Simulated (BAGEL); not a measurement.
# ZnHSBr (SMILES [SH][Zn][Br]): HF/6-31G(d) (density fitting with qzvpp-jkfit, spherical functions)

What is the energy change on altering one bond length of ZnHSBr at HF/6-31G* (density fitting with qzvpp-jkfit, spherical functions)? 

The results are computed with BAGEL 1.2.2.

3 further runs of the same task are left out: 1 that didn't finish, 2 set aside as unsound or not needed. Runs told in other sessions of the task aren't counted.

### Step 1. Starting point

ZnHSBr: 4 atoms, total charge 0, spin state singlet. As SMILES, `[SH][Zn][Br]`. The coordinates come from a PBE0-D4/def2-TZVP relaxation.

Bond lengths: S1–Zn2 2.156 Å, Zn2–Br3 2.233 Å, S1–H4 1.345 Å. Angles: S1–Zn2–Br3 179.1°, Zn2–S1–H4 92.6°.

### Step 2. A single-point energy at HF/6-31G(d) (density fitting with qzvpp-jkfit, spherical functions)

Contents of hf.json:

```json
{ "bagel" : [

{
  "title" : "molecule",
  "basis" : "6-31gs.json",
  "df_basis" : "qzvpp-jkfit",
  "angstrom" : true,
  "geometry" : [
    { "atom" : "S", "xyz" : [   -0.787100,    1.127200,   -0.893500 ] },
    { "atom" : "Zn", "xyz" : [    0.018900,   -0.640200,    0.042700 ] },
    { "atom" : "Br", "xyz" : [    0.831800,   -2.490800,    0.991900 ] },
    { "atom" : "H", "xyz" : [   -0.008000,    1.943500,   -0.161400 ] }
  ]
},
{
  "title" : "hf",
  "charge" : 0
},
{
  "title" : "print",
  "file" : "orbitals.molden",
  "orbitals" : true
}

]}
```

The basis set 6-31G* is read from a file made from the Basis Set Exchange's data (not shown).

Run with:

```bash
BAGEL_NUM_THREADS=1 BAGEL hf.json > hf.out
```

Output:

```text
* using 1 threads per process

  ===============================================================
  ===============================================================

  *** Geometry ***

  { "atom" : "S", "xyz" : [     -1.487403,      2.130099,     -1.688470 ] },
  { "atom" : "Zn", "xyz" : [      0.035716,     -1.209803,      0.080691 ] },
  { "atom" : "Br", "xyz" : [      1.571874,     -4.706930,      1.874419 ] },
  { "atom" : "H", "xyz" : [     -0.015118,      3.672683,     -0.305002 ] },

  Number of auxiliary basis functions:      676

  Since a DF basis is specified, we compute 2- and 3-index integrals:
    o Being stored without compression. Storage requirement is 0.040 GB

  Number of basis functions:       86
  Number of electrons      :       82

    * METHOD: MOLECULE                             0.62

  *** RHF ***

  === Nuclear Repulsion ===
   450.5288453305

      * DIIS with orbital gradients will be used.

  === RHF iteration (6-31gs.json) ===
      0      -4747.73391900          0.00681473           0.23
      1      -4747.77874328          0.00289425           0.22
      2      -4747.78415526          0.00074081           0.23
      3      -4747.78474846          0.00026879           0.22
      4      -4747.78483038          0.00009479           0.23
      5      -4747.78483897          0.00002584           0.22
      6      -4747.78484027          0.00000896           0.22
      7      -4747.78484046          0.00000205           0.22
      8      -4747.78484047          0.00000069           0.22
      9      -4747.78484047          0.00000028           0.22
     10      -4747.78484047          0.00000012           0.22
     11      -4747.78484047          0.00000005           0.22
     12      -4747.78484047          0.00000002           0.22
     13      -4747.78484047          0.00000001           0.23
    * SCF iteration converged.

    * Permanent dipole moment:
           (   -0.132435,    -0.423449,    -0.104703) a.u.

    * METHOD: HF                                   3.62

    * METHOD: PRINT                                0.02

  ===============================================================
```

Wall time 4.5 s (1 thread of Arm Neoverse V1, shared host); peak memory 0.18 GiB.

### Step 3. The distorted shape at the same level

Contents of hf.json:

```json
{ "bagel": [

{
  "title": "molecule",
  "basis": "6-31gs.json",
  "df_basis": "qzvpp-jkfit",
  "angstrom": true,
  "geometry": [
    { "atom": "S", "xyz": [   -1.028884,    1.657384,   -1.174341 ] },
    { "atom": "Zn", "xyz": [    0.018900,   -0.640200,    0.042700 ] },
    { "atom": "Br", "xyz": [    0.831800,   -2.490800,    0.991900 ] },
    { "atom": "H", "xyz": [   -0.249784,    2.473684,   -0.442241 ] }
  ]
},
{
  "title": "hf"
},
{
  "title": "print",
  "file": "orbitals.molden",
  "orbitals": true
}

]}
```

The basis set 6-31G* is read from a file made from the Basis Set Exchange's data (not shown).

Run with:

```bash
BAGEL_NUM_THREADS=1 BAGEL hf.json > hf.out
```

Output:

```text
* using 1 threads per process

  ===============================================================
  ===============================================================

  *** Geometry ***

  { "atom" : "S", "xyz" : [     -1.944309,      3.132002,     -2.219183 ] },
  { "atom" : "Zn", "xyz" : [      0.035716,     -1.209803,      0.080691 ] },
  { "atom" : "Br", "xyz" : [      1.571874,     -4.706930,      1.874419 ] },
  { "atom" : "H", "xyz" : [     -0.472023,      4.674585,     -0.835714 ] },

  Number of auxiliary basis functions:      676

  Since a DF basis is specified, we compute 2- and 3-index integrals:
    o Being stored without compression. Storage requirement is 0.040 GB

  Number of basis functions:       86
  Number of electrons      :       82

    * METHOD: MOLECULE                             0.61

  *** RHF ***

  === Nuclear Repulsion ===
   413.1016444908

      * DIIS with orbital gradients will be used.

  === RHF iteration (6-31gs.json) ===
      0      -4747.68321111          0.00721527           0.25
      1      -4747.73369991          0.00306420           0.23
      2      -4747.74188634          0.00072057           0.23
      3      -4747.74251543          0.00027464           0.24
      4      -4747.74258860          0.00008513           0.24
      5      -4747.74259622          0.00002277           0.23
      6      -4747.74259741          0.00000909           0.23
      7      -4747.74259764          0.00000227           0.23
      8      -4747.74259765          0.00000076           0.23
      9      -4747.74259765          0.00000032           0.23
     10      -4747.74259765          0.00000014           0.23
     11      -4747.74259765          0.00000006           0.23
     12      -4747.74259765          0.00000002           0.23
     13      -4747.74259765          0.00000001           0.23
    * SCF iteration converged.

    * Permanent dipole moment:
           (   -0.431861,     0.268680,    -0.454941) a.u.

    * METHOD: HF                                   3.77

    * METHOD: PRINT                                0.02

  ===============================================================
```

Wall time 4.8 s (1 thread of Arm Neoverse V1, shared host); peak memory 0.18 GiB.

### Step 4. What came out

At HF/6-31G* (density fitting with qzvpp-jkfit, spherical functions):

| quantity | value |
| --- | --- |
| first shape: total energy | -4747.78484 Eh |
| first shape: dipole moment | 1.16 D |
| first shape: HOMO energy | -10.41 eV |
| first shape: LUMO energy | 1.35 eV |
| first shape: HOMO–LUMO gap | 11.75 eV |
| distorted shape: total energy | -4747.74260 Eh |
| distorted shape: dipole moment | 1.73 D |
| distorted shape: HOMO energy | -9.62 eV |
| distorted shape: LUMO energy | -0.04 eV |
| distorted shape: HOMO–LUMO gap | 9.58 eV |
| energy change with the S1–Zn2 bond stretched from 2.156 to 2.803 Å | 1.149 eV |

With the S1–Zn2 bond stretched from 2.156 to 2.803 Å the energy rises by 1.15 eV (111 kJ/mol). The first shape isn't relaxed at this level, so the change isn't measured from a minimum.
